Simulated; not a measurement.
# Hf3SnSe8: further runs on a relaxed guess, part 2 of 3

This session takes a relaxed cell of Hf3SnSe8 and sets out to compute bands, density of states and charges, tighten the relaxation and test it by its phonons.

DFT PBE, scalar-relativistic, plane waves, PAW.

## Step 3: Tight relaxation for the response runs, on the response runs' mesh and smearing

input.yaml

```yaml
crystal:
  lattice:
    - [6.62373015, 0.0, -0.0058630992]
    - [0.0, 3.783092073, 0.0]
    - [-0.1525296786, 0.0, 14.1776961948]
  atoms:
    - { symbol: Hf, position: [0.0, 0.0, 0.0] }
    - { symbol: Hf, position: [0.0, 0.0, 0.5] }
    - { symbol: Hf, position: [0.5, 0.5, 0.0] }
    - { symbol: Sn, position: [0.5, 0.5, 0.5] }
    - { symbol: Se, position: [0.1701487871, 0.5, 0.1102818738] }
    - { symbol: Se, position: [0.1595042793, 0.5, 0.6131310449] }
    - { symbol: Se, position: [0.6702798005, 0.0, 0.1101976184] }
    - { symbol: Se, position: [0.6734796498, 0.0, 0.6129989699] }
    - { symbol: Se, position: [0.3265203502, 0.0, 0.3870010301] }
    - { symbol: Se, position: [0.3297201995, 0.0, 0.8898023816] }
    - { symbol: Se, position: [0.8404957207, 0.5, 0.3868689551] }
    - { symbol: Se, position: [0.8298512129, 0.5, 0.8897181262] }
basis:
  ecutwfc: 420
kpoints:
  mp_grid: { grid: [6, 10, 4] }
hamiltonian:
  xc: pbe
scf:
  occupations: { method: fermi_dirac, width: 0.15 }
output:
  forces: true
  stress: true
  eigenvalues: true
relax:
  adjacent_minimum: "off"
  f_tol: 0.001
  max_steps: 60
  cell: { stress_tol: 0.01 }
```

On the command line:

```
$ dft run input.yaml --threads 4 --pin off --max-ram 8192MiB --backend cpu --events-out ev --progress --plain --runs-dir out
```

Log:

```text
Warning: RAYON_NUM_THREADS=4 ignored (pool sized by the plan → 4); use --threads N
band count auto-derived: 135 (N_el = 220.0; filled up to band 110; 132 by the electrons, moments and atoms)
Engine: dft, x86_64-unknown-linux-gnu
Pseudopotentials: kind: paw
Pseudopotential: Hf, paw, valence charge 26, recommended cutoff 420 eV (normal), Hf.paw
Pseudopotential: Sn, paw, valence charge 14, recommended cutoff 420 eV (normal), Sn.paw
Pseudopotential: Se, paw, valence charge 16, recommended cutoff 420 eV (normal), Se.paw
Functional definition: PBE
  parameter kappa = 0.804
  parameter beta = 0.06672455060314922
  exchange = pbe_x(kappa = kappa, mu = beta*pi^2/3)
  correlation = pbe_c(beta = beta)
Crystal: 12 atoms, lattice volume = 355.264 Å³
Basis set: ecut = 420 eV, 6945 PW (Γ), exchange–correlation on 90×54×192 points (8 copies of the dense FFT grid, shifted against one another)
Bands: 135, of which v1, the nominal top of the filled ones, is band 110 counted from 1 (109 counted from 0)
Symmetry: 4 space group operations
Space group: P2/m (ITA 10), of the structure as read, at distance tolerance 7.1e-5 Å
k-points: 84 of 240
Non-local potential: Hf, projectors of the file, l = 0: 3, l = 1: 2, l = 2: 2, l = 3: 3
Non-local potential: Sn, projectors of the file, l = 0: 2, l = 1: 2, l = 2: 2, l = 3: 2
Non-local potential: Se, projectors of the file, l = 0: 2, l = 1: 2, l = 2: 3, l = 3: 1
PAW form: soft (Blöchl's): semilocal exchange-correlation on the pseudo side does not see the compensation charge
PAW one-centre angular grid: Hf, 590 points (default); XC on 64 Gauss nodes
PAW one-centre angular grid: Sn, 590 points (default); XC on 64 Gauss nodes
PAW one-centre angular grid: Se, 590 points (default); XC on 64 Gauss nodes
Initial density: superposition of atomic densities (neutral atoms: chi_scale 0, normalization atom), corrected by the library's trained network
Initial wavefunctions: pseudopotential atomic-orbital guess
Functional: x = pbe(κ = 0.804, μ = 0.2195149727645171), c = pbe(β = 0.06672455060314922)
SCF iter   1: F=—  HF=-96953.764634 eV  |F-HF|=—  |Δ(HF+E_count)|=         —  Δρ=1.88e-3  dr2=2.63e-2  ethr=1.77e-3  ⟨swp⟩=5.4  Hψ=38129  notcnv=0  defer=111
preconditioner: auto → LDOS  [metal: Δε(μ)=0.069 eV  Ē_g=13.306 eV  σ=0.150 eV  W_gap=0.11  n_scr=92 (ndim 8)  ℏωp=21.2 eV  f_vac=0.228  D(μ)=1.41/eV (n_scr^D=2)  β→1.0]
SCF iter   2: F=—  HF=-96953.780011 eV  |F-HF|=—  |Δ(HF+E_count)|=   1.54e-2  Δρ=2.22e-3  dr2=9.09e-2  ethr=1.20e-5  ⟨swp⟩=2.0  Hψ=18781  notcnv=0  defer=169
SCF iter   3: F=—  HF=-96953.764099 eV  |F-HF|=—  |Δ(HF+E_count)|=   1.59e-2  Δρ=9.25e-4  dr2=1.17e-2  ethr=1.20e-5  ⟨swp⟩=2.0  Hψ=16074  notcnv=0  defer=169
SCF iter   4: F=—  HF=-96953.761931 eV  |F-HF|=—  |Δ(HF+E_count)|=   2.17e-3  Δρ=2.67e-4  dr2=9.45e-4  ethr=5.34e-6  ⟨swp⟩=2.0  Hψ=13354  notcnv=0  defer=169
SCF iter   5: F=—  HF=-96953.761742 eV  |F-HF|=—  |Δ(HF+E_count)|=   1.89e-4  Δρ=5.91e-5  dr2=1.93e-5  ethr=4.29e-7  ⟨swp⟩=2.0  Hψ=14762  notcnv=0  defer=169
SCF iter   6: F=—  HF=-96953.761687 eV  |F-HF|=—  |Δ(HF+E_count)|=   5.53e-5  Δρ=1.92e-5  dr2=2.06e-6  ethr=8.77e-9  ⟨swp⟩=2.1  Hψ=16559  notcnv=0  defer=128
SCF iter   7: F=—  HF=-96953.761688 eV  |F-HF|=—  |Δ(HF+E_count)|=   9.36e-7  Δρ=5.11e-6  dr2=1.34e-7  ethr=9.36e-10  ⟨swp⟩=2.0  Hψ=15901  notcnv=0  defer=128
SCF iter   8: F=-96953.761688 eV  HF=-96953.761688 eV  |F-HF|=7.54e-9  |Δ(HF+E_count)|=   8.80e-8  Δρ=1.63e-6  dr2=1.09e-8  ethr=4.55e-11  ⟨swp⟩=10.0  Hψ=46490  notcnv=0
SCF 1 converged in 8 iterations: F = -96953.761688 eV  dr2 = 1.09e-8
relax step   1: F+E_penalty+E_count = -96953.76168812 eV  Δ(F+E_penalty+E_count) = +0.000e0 eV  max|allowed force component| = 5.640e-2 eV/Å  Δτ_max = 0.0000 Å  P = +0.044 GPa  Ω = 355.264 Å³  (8 SCF iters, dr2 threshold 1.00e-7 eV, accepted)
[... from here on, the SCF cycles and remarks between the steps are left out ...]
relax step   2: F+E_penalty+E_count = -96953.76097281 eV  Δ(F+E_penalty+E_count) = +7.153e-4 eV  max|allowed force component| = 6.874e-2 eV/Å  Δτ_max = 0.0216 Å  P = -0.027 GPa  Ω = 355.617 Å³  energy of the carried Pulay correction = -4.872e-5 eV  (8 SCF iters, dr2 threshold 1.99e-7 eV, rejected (line search))
relax step   3: F+E_penalty+E_count = -96953.76249385 eV  Δ(F+E_penalty+E_count) = -8.057e-4 eV  max|allowed force component| = 2.341e-3 eV/Å  Δτ_max = 0.0100 Å  P = -0.002 GPa  Ω = 355.393 Å³  energy of the carried Pulay correction = -1.777e-5 eV  (11 SCF iters, accepted)
relax step   4: F+E_penalty+E_count = -96953.76253778 eV  Δ(F+E_penalty+E_count) = -4.393e-5 eV  max|allowed force component| = 1.707e-3 eV/Å  Δτ_max = 0.0016 Å  P = +0.000 GPa  Ω = 355.150 Å³  energy of the carried Pulay correction = +1.568e-5 eV  (9 SCF iters, dr2 threshold 3.43e-10 eV, accepted)
relax step   5: F+E_penalty+E_count = -96953.76257710 eV  Δ(F+E_penalty+E_count) = -3.932e-5 eV  max|allowed force component| = 1.956e-4 eV/Å  Δτ_max = 0.0014 Å  P = -0.001 GPa  Ω = 354.903 Å³  energy of the carried Pulay correction = +4.984e-5 eV  (9 SCF iters, dr2 threshold 1.82e-10 eV, accepted)
relax step   6: F+E_penalty+E_count = -96953.76261550 eV  Δ(F+E_penalty+E_count) = -3.840e-5 eV  max|allowed force component| = 2.955e-4 eV/Å  Δτ_max = 0.0013 Å  P = -0.000 GPa  Ω = 354.637 Å³  energy of the carried Pulay correction = +8.656e-5 eV  (10 SCF iters, accepted)
relax step   7: F+E_penalty+E_count = -96953.76253763 eV  Δ(F+E_penalty+E_count) = +7.787e-5 eV  max|allowed force component| = 3.044e-4 eV/Å  Δτ_max = 0.0000 Å  P = -0.000 GPa  Ω = 354.637 Å³  stress off target by 7.48e-4 GPa  SCF on the basis re-selected at this cell (its energy is not comparable with the rows above)  (8 SCF iters)
basis re-selected at this cell: Δ(F+E_penalty+E_count) = +7.787e-5 eV, ΔP = -0.000 GPa vs the last step (what re-selecting the basis moved, of the pressure what is left beyond the Pulay correction that the steps carried, after the strain that the cell walked since its last selection, with what the two solves' SCF thresholds leave and, on support functions, any second-order correction that the steps lacked; it is no measure of the basis error at this ecutwfc). This SCF's stress stands 7.48e-4 GPa from its target on what of the cell is left free (relax.cell.stress_tol is 1.00e-2 GPa) and its largest allowed force component is 3.04e-4 eV/Å (relax.f_tol is 1.00e-3 eV/Å): within both
SCF converged after 8 iterations
Free energy (F): -96953.762538 eV
Harris-Foulkes:  -96953.762538 eV  (|F-HF|=1.46e-11)
Internal energy: -96953.637628 eV  (E = F + TS)
E sigma→0 (E₀):  -96953.700083 eV
Entropy (-TS):   -0.124909 eV (-10.409 meV/atom)
Fermi energy:    7.769062 eV
--- Per-component energies (eV) ---
  E_band       = -4041.899882
  E_kinetic    = 2392.255056
  E_local      = -50709.336567  (includes V_loc(G=0)·N_el)
  E_nonlocal   = -8532.252688
  E_hartree    = 24405.136243
  E_xc         = -2112.433640
  E_vxc        = -1674.885169  (∫ρ·V_xc dr)
  E_paw        = -40207.439082  (= ΣΔE_a)
  E_vpaw       = 5672.051770  (= ΣTr[D̂ρ^β])
  E_aug_tail   = -0.004746  (compensation charges beyond the density's cutoff)
  E_ewald      = -22189.562204
  E_smearing   = -0.124909  (= −TS)
  E_closure    = -0.000000  (closes the sum)
  Σ components = -96953.762538   (vs F -96953.762538, Δ=0.00e0)
--- Forces (eV/Å), atoms counted from 1 ---
  atom   1  Hf    -0.00000000     0.00000000    -0.00000000
  atom   2  Hf     0.00000000     0.00000000     0.00000000
  atom   3  Hf     0.00000000     0.00000000     0.00000000
  atom   4  Sn    -0.00000000     0.00000000     0.00000000
  atom   5  Se    -0.00008482     0.00000000     0.00020972
  atom   6  Se    -0.00010572    -0.00000000    -0.00023864
  atom   7  Se    -0.00007739     0.00000000     0.00021127
  atom   8  Se    -0.00003096    -0.00000000     0.00030440
  atom   9  Se     0.00003096     0.00000000    -0.00030440
  atom  10  Se     0.00007739    -0.00000000    -0.00021127
  atom  11  Se     0.00010572     0.00000000     0.00023864
  atom  12  Se     0.00008482    -0.00000000    -0.00020972
  max |Σ_I F_I| component: 2.71e-20 eV/Å
--- Stress (GPa, compression-positive) ---
       -0.000645       0.000000      -0.000302
        0.000000      -0.000270      -0.000000
       -0.000302      -0.000000       0.000134
  P = ⅓ Tr σ = -0.0003 GPa (-0.003 kbar)
--- Band table (eV; the first three rows and the last of 84) ---
  k-point 0: bands = ["-54.9455", "-54.9416", "-54.6292", "-39.2425", "-39.2425", "-39.2408", "-39.2406", "-39.1645", "-39.1645", "-39.1589", "-39.1588", "-39.1458", "-39.1454", "-39.1454", "-39.1451", "-39.1401", "-39.1399", "-39.1393", "-39.1392", "-39.1389", "-39.1386", "-39.1385", "-39.1383", "-39.1381", "-39.1380", "-39.1353", "-39.1352", "-39.1321", "-39.1320", "-39.1313", "-39.1312", "-39.1278", "-39.1278", "-38.9645", "-38.9644", "-38.9467", "-38.9467", "-38.9359", "-38.9358", "-38.8904", "-38.8901", "-38.8834", "-38.8831", "-23.6282", "-23.5820", "-23.5582", "-23.5397", "-23.5178", "-23.5152", "-23.2964", "-23.2416", "-23.2075", "-13.7398", "-13.6948", "-13.6787", "-13.6648", "-13.6605", "-5.6798", "-5.5065", "-5.0217", "-4.9820", "-4.9201", "-4.9133", "-4.9027", "-4.8997", "-4.8962", "-4.8936", "-4.8928", "-4.8914", "-4.8896", "-4.8871", "-4.8840", "-4.8822", "-4.7297", "-4.6590", "-4.5957", "-4.5837", "-4.5766", "-4.5685", "-4.5561", "-4.5383", "-4.4332", "-4.3251", "-4.2072", "-4.1524", "-4.0628", "0.9359", "2.8036", "3.3084", "3.7190", "3.7763", "4.3513", "5.1296", "5.2051", "5.2156", "5.3169", "5.3893", "5.4229", "5.6787", "5.9042", "6.0891", "6.2323", "6.5305", "6.8788", "6.9629", "7.1269", "7.5821", "7.6284", "7.6524", "7.7058", "8.0704", "8.3728", "9.0278", "9.1028", "9.1915", "9.6020", "10.5023", "10.8001", "10.8622", "10.8793", "11.1111", "11.9622", "12.0552", "12.5990", "12.6268", "12.6534", "12.7601", "12.8752", "12.9063", "13.0165", "13.1115", "13.1967", "13.3941", "13.8521", "14.3310"]
[... 3 lines left out ...]
--- Relaxed structure (6 steps of the walk, 5 accepted, 1 SCFs on fresh bases) ---
  F+E_penalty+E_count = -96953.76253763 eV   max|allowed force component| = 3.044e-4 eV/Å   (the final SCF, on the basis selected at the relaxed cell)
  cell:  # Å, volume = 354.6370 Å³
    - [6.63104577004875, 2.801737154319251e-19, -0.0073126600790237835]
    - [1.6030283249558398e-19, 3.7816481934466126, 3.20605664991248e-19]
    - [-0.15583199373726878, 1.1950538580133887e-18, 14.14249955237126]
  atoms:
    - { symbol: Hf, position: [-1.9133398234093497e-20, -1.1775727575561837e-51, -1.6010870849609493e-21] }
    - { symbol: Hf, position: [0.0, -2.407412430484045e-35, 0.5000000000000001] }
    - { symbol: Hf, position: [0.5, 0.5000000000000001, -5.421010862427522e-20] }
    - { symbol: Sn, position: [0.5, 0.5000000000000001, 0.5000000000000001] }
    - { symbol: Se, position: [0.17035036289926, 0.5000000000000001, 0.11054238010269493] }
    - { symbol: Se, position: [0.15926604242599723, 0.5000000000000001, 0.6133914886052962] }
    - { symbol: Se, position: [0.6704730233869984, 1.558799548738419e-33, 0.11045863730007259] }
    - { symbol: Se, position: [0.675145273790823, 2.4314865547888853e-33, 0.6134907007154274] }
    - { symbol: Se, position: [0.3248547262091772, -2.5037089277034066e-33, 0.38650929928457267] }
    - { symbol: Se, position: [0.32952697661300173, -1.5888922041194696e-33, 0.8895413626999277] }
    - { symbol: Se, position: [0.8407339575740028, 0.5000000000000001, 0.3866085113947041] }
    - { symbol: Se, position: [0.82964963710074, 0.5000000000000001, 0.8894576198973052] }
```

Run time: 9.9 min. Hardware: 4 threads of Intel Xeon at 2.70GHz, shared host; peak memory 3.1 GiB.

Relaxation path:

```csv
step,energy from step 1 (eV/cell),largest force component (eV/Å),pressure (GPa),volume (Å³)
1,0.0000,0.0564,0.04,355.26
2,0.0007,0.0687,-0.03,355.62
3,-0.0008,0.0023,0.00,355.39
4,-0.0008,0.0017,0.00,355.15
5,-0.0009,0.0002,0.00,354.90
6,-0.0009,0.0003,0.00,354.64
7,-0.0008,0.0003,0.00,354.64
```

Step 1 is the start. Step 7 repeats the geometry before it on a plane-wave basis chosen anew for that cell, so its energy need not be comparable with the rows above. Step 2 was tried and not accepted.

|  | before | after | change |
| --- | --- | --- | --- |
| a (Å) | 6.624 | 6.631 | +0.1 % |
| b (Å) | 3.783 | 3.782 | 0.0 % |
| c (Å) | 14.179 | 14.143 | -0.2 % |
| β (°) | 90.67 | 90.69 | 0.0 % |
| volume (Å³/atom) | 29.61 | 29.55 | -0.2 % |
| shortest distance (Å) | 2.688 | 2.687 | 0.0 % |
| space group (0.01 Å) | P2/m | P2/m | same |

Forces and stress were held to the start's 4 operations: a distortion of lower symmetry was not tested.

## Step 4: Changed: ecutwfc 800 eV, pseudopotentials.kind paw, pseudopotentials.source jth, eigensolver.kind davidson

input.yaml

```yaml
crystal:
  lattice:
    - [6.63104577, 0.0, -0.0073126601]
    - [0.0, 3.7816481934, 0.0]
    - [-0.1558319937, 0.0, 14.1424995524]
  atoms:
    - { symbol: Hf, position: [0.0, 0.0, 0.0] }
    - { symbol: Hf, position: [0.0, 0.0, 0.5] }
    - { symbol: Hf, position: [0.5, 0.5, 0.0] }
    - { symbol: Sn, position: [0.5, 0.5, 0.5] }
    - { symbol: Se, position: [0.1703503629, 0.5, 0.1105423801] }
    - { symbol: Se, position: [0.1592660424, 0.5, 0.6133914886] }
    - { symbol: Se, position: [0.6704730234, 0.0, 0.1104586373] }
    - { symbol: Se, position: [0.6751452738, 0.0, 0.6134907007] }
    - { symbol: Se, position: [0.3248547262, 0.0, 0.3865092993] }
    - { symbol: Se, position: [0.3295269766, 0.0, 0.8895413627] }
    - { symbol: Se, position: [0.8407339576, 0.5, 0.3866085114] }
    - { symbol: Se, position: [0.8296496371, 0.5, 0.8894576199] }
basis:
  ecutwfc: "800 eV"
kpoints:
  mp_grid: { grid: [6, 10, 4] }
hamiltonian:
  xc: pbe
  pseudopotentials: { kind: paw, source: jth }
scf:
  occupations: { method: fermi_dirac, width: 0.15 }
  eigensolver: { kind: davidson }
output:
  forces: true
  eigenvalues: true
  stress: true
```

On the command line:

```
$ dft run input.yaml --threads 4 --pin off --max-ram 8192MiB --backend cpu --events-out ev --progress --plain --runs-dir out
```

Log (excerpt; [...] marks lines left out):

```text
Warning: basis.ecutwfc = 800 eV is below the records' recommended 6600 eV, and the density's cutoff is lower with it unless basis.ecutrho_ratio is high enough to keep the records' density cutoff: compare with a run at a higher cutoff
Warning: <dir> the checks of this Hf dataset prove no rule for summing its radial tables, as where they were carried onto another mesh than they were made on, and Gregory's rule is taken, under which a leading mesh point left out moves its sums only by what lay on the interval it spanned. [...]
Warning: <dir> the checks of this Sn dataset prove no rule for summing its radial tables, as where they were carried onto another mesh than they were made on, and Gregory's rule is taken, under which a leading mesh point left out moves its sums only by what lay on the interval it spanned. [...]
Warning: <dir> the checks of this Se dataset prove no rule for summing its radial tables, as where they were carried onto another mesh than they were made on, and Gregory's rule is taken, under which a leading mesh point left out moves its sums only by what lay on the interval it spanned. [...]
Warning: RAYON_NUM_THREADS=4 ignored (pool sized by the plan → 4); use --threads N
[...]
SCF converged after 12 iterations
Free energy (F): -55051.404874 eV
[...]
E sigma→0 (E₀):  -55051.342912 eV
Entropy (-TS):   -0.123923 eV (-10.327 meV/atom)
Fermi energy:    5.529924 eV
[...]
--- Forces (eV/Å), atoms counted from 1 ---
  atom   1  Hf    -0.00000000     0.00000000     0.00000000
  atom   2  Hf     0.00000000     0.00000000     0.00000000
  atom   3  Hf     0.00000000     0.00000000    -0.00000000
  atom   4  Sn     0.00000000     0.00000000     0.00000000
  atom   5  Se    -0.00059883     0.00000000    -0.03817836
  atom   6  Se    -0.01902764    -0.00000000    -0.02588688
  atom   7  Se    -0.00063920     0.00000000    -0.03818339
  atom   8  Se     0.01698122    -0.00000000    -0.01363571
[...]
--- Stress (GPa, compression-positive) ---
       -0.196899       0.000000      -0.004363
        0.000000      -0.186213      -0.000000
       -0.004363      -0.000000      -0.167077
  P = ⅓ Tr σ = -0.1834 GPa (-1.834 kbar)
--- Band table (eV; the first three rows and the last of 84) ---
[...]
```

It took 2.1 min on 4 threads of Intel Xeon at 2.70GHz, shared host; peak memory 3.3 GiB.

```
    run     ending   energy change  pressure (GPa)  gap (eV)  force (eV/Å)  cycles     time
 step 3  converged               -             0.0      0.00          0.00      63  9.9 min
variant  converged  not comparable            -0.2      0.00          0.04      12  2.1 min
```

After a change of potentials the difference of the totals has no physical meaning; the largest force goes from 0.00 to 0.04 eV/Å. The cutoff changed too. The cutoff is under what these potentials recommend, as the log warns, so basis error is mixed in.

(Continued in part 3 of 3.)
